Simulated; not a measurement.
# ScRu3: a listed cell, distorted in several ways

Method: DFT PBEsol, scalar-relativistic, plane waves, PAW.

### Step 1. The system as given

The structure is cubic, space group Pm-3m (No. 221). Conventional cell: a = 3.938 Å, b = 3.938 Å, c = 3.938 Å, α = 90.00°, β = 90.00°, γ = 90.00°. Sc (site symmetry m-3m) has 12 Ru at 2.78 Å as nearest neighbours. Around Ru (site symmetry 4/mmm) lie 4 Sc at 2.78 Å and 8 Ru at 2.78 Å.

Coordinates:

```cif
data_structure
_symmetry_space_group_name_H-M 'P 1'
_symmetry_Int_Tables_number 1
_cell_length_a 3.9384
_cell_length_b 3.9384
_cell_length_c 3.9384
_cell_angle_alpha 90.000
_cell_angle_beta 90.000
_cell_angle_gamma 90.000
_cell_volume 61.09
loop_
_atom_site_label
_atom_site_type_symbol
_atom_site_fract_x
_atom_site_fract_y
_atom_site_fract_z
_atom_site_occupancy
Sc1 Sc 0.00000 0.00000 0.00000 1
Ru1 Ru 0.00000 0.50000 0.50000 1
Ru2 Ru 0.50000 0.00000 0.50000 1
Ru3 Ru 0.50000 0.50000 0.00000 1
```

The structure comes from the Materials Project (structure only).

### Step 2. One atom moved

The change: atom 3 (Ru) moved by 0.23 Å.

Contents of input.yaml:

```yaml
crystal:
  lattice:
    - [3.938437, 0.0, 0.0]
    - [0.0, 3.938437, 0.0]
    - [0.0, 0.0, 3.938437]
  atoms:
    - { symbol: Sc, position: [0.0, 0.0, 0.0] }
    - { symbol: Ru, position: [0.0, 0.5, 0.5] }
    - { symbol: Ru, position: [0.4742613631, 0.0009343808, 0.449005151] }
    - { symbol: Ru, position: [0.5, 0.5, 0.0] }
basis:
  ecutwfc: 420
kpoints:
  mp_grid: { grid: [10, 10, 10] }
hamiltonian:
  xc: pbesol
scf:
  occupations: { method: gaussian, width: 0.1 }
output:
  forces: true
  stress: true
  eigenvalues: true
  populations: true
```

On the command line:

```console
$ dft run input.yaml --threads 1 --pin off --max-ram 1331MiB --backend cpu --events-out ev --progress --plain --runs-dir out
```

What time and memory should one allow on 1 thread of an Arm CPU, shared host?

About 2.2 min, with a peak of 0.93 GiB.
